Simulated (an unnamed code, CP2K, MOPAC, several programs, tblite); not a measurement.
## Many methods on one cell: Al4Bi3As (ordering on zincblende)

Al4Bi3As, ordered on the zincblende lattice (P-43m) with 8 atoms a cell, relaxed with r2SCAN in the unnamed code, was computed with several methods. The symmetry is P-43m (No. 215, cubic); conventional cell a = 6.189 Å, 29.63 Å³ an atom. Around As lie 4 Al at 2.54 Å; around Al lie 1 As at 2.54 Å and 3 Bi at 2.73 Å; around Bi lie 4 Al at 2.73 Å. Simulation only: spin-unpolarised, and no claim that this is the phase found in nature.

```
As Al Bi
1.0
     6.18879    0.00000    0.00000
     0.00000    6.18879    0.00000
     0.00000    0.00000    6.18879
As Al Bi
1 4 3
Direct
  0.00000 0.00000 0.00000
  0.76327 0.76327 0.76327
  0.23673 0.23673 0.76327
  0.23673 0.76327 0.23673
  0.76327 0.23673 0.23673
  0.50000 0.50000 0.00000
  0.50000 0.00000 0.50000
  0.00000 0.50000 0.50000
```

Gaps and times are for a single point on this cell; volume and bulk modulus come from each method's own relaxation or energy curve at fixed shape, which is too stiff where a cell has free coordinates or axes. Times are rough, from shared hosts (Arm Neoverse V2), and each method has its own mesh and cell size. A double dagger marks a value from a curve with shape and coordinates held. PM7 (MOPAC): levels, charges or heat of formation failed a check of plausibility, so no values are given. PM7 (MOPAC), GFN1-xTB (tblite), GFN2-xTB (tblite) treat a cluster of cells at its zone centre, which samples few k points: where these miss a band edge, the gap comes out too large for that reason alone. Gaps from k meshes are read at a limited set of points (mesh, symmetry points, PBE's band edges), so each method's own least gap may be somewhat smaller. xTB and the PM methods were fitted mostly to molecules, and can miss a solid's gap by electronvolts. Minimal bases can be far off for gaps. d marks a direct gap, i an indirect one (no mark: not told apart), a dash a value that wasn't computed or didn't pass its checks.

```tsv
method	kind	gap (eV)	own volume (Å³/atom)	bulk modulus (GPa)	atoms computed	processor time
light PBE (260 eV, its own mesh)	light plane-wave	0	–	–	8	2.9 s
GFN1-xTB (tblite)	tight binding	0	32.24‡	37‡	64	–
GFN2-xTB (tblite)	tight binding	0.67	29.94‡	52‡	64	–
PBE/SZV (CP2K)	small basis	0.24 d	31.24‡	47‡	8	–
PBE	semilocal	0	30.59	44‡	8	10 s
r2SCAN	semilocal	0.40 d	29.63	51‡	8	22 s
PBE/DZVP (CP2K)	small basis	0.06 d	30.64‡	44‡	8	–
PM7 (MOPAC)	semi-empirical	–	–	–	64	–
```


Volumes against r2SCAN's: PBE +3.2 %.

With PBE the bands overlap or touch, or nearly. Semilocal functionals can close a real gap, so this doesn't show a metal; small gaps of other methods may in turn close between the points read or with spin-orbit coupling, and the solid may be a semimetal.

Spin-orbit coupling is left out; in compounds of Pb, Bi, Tl or Hg it can lower a gap by up to about 1 eV, split its edges or invert the bands.
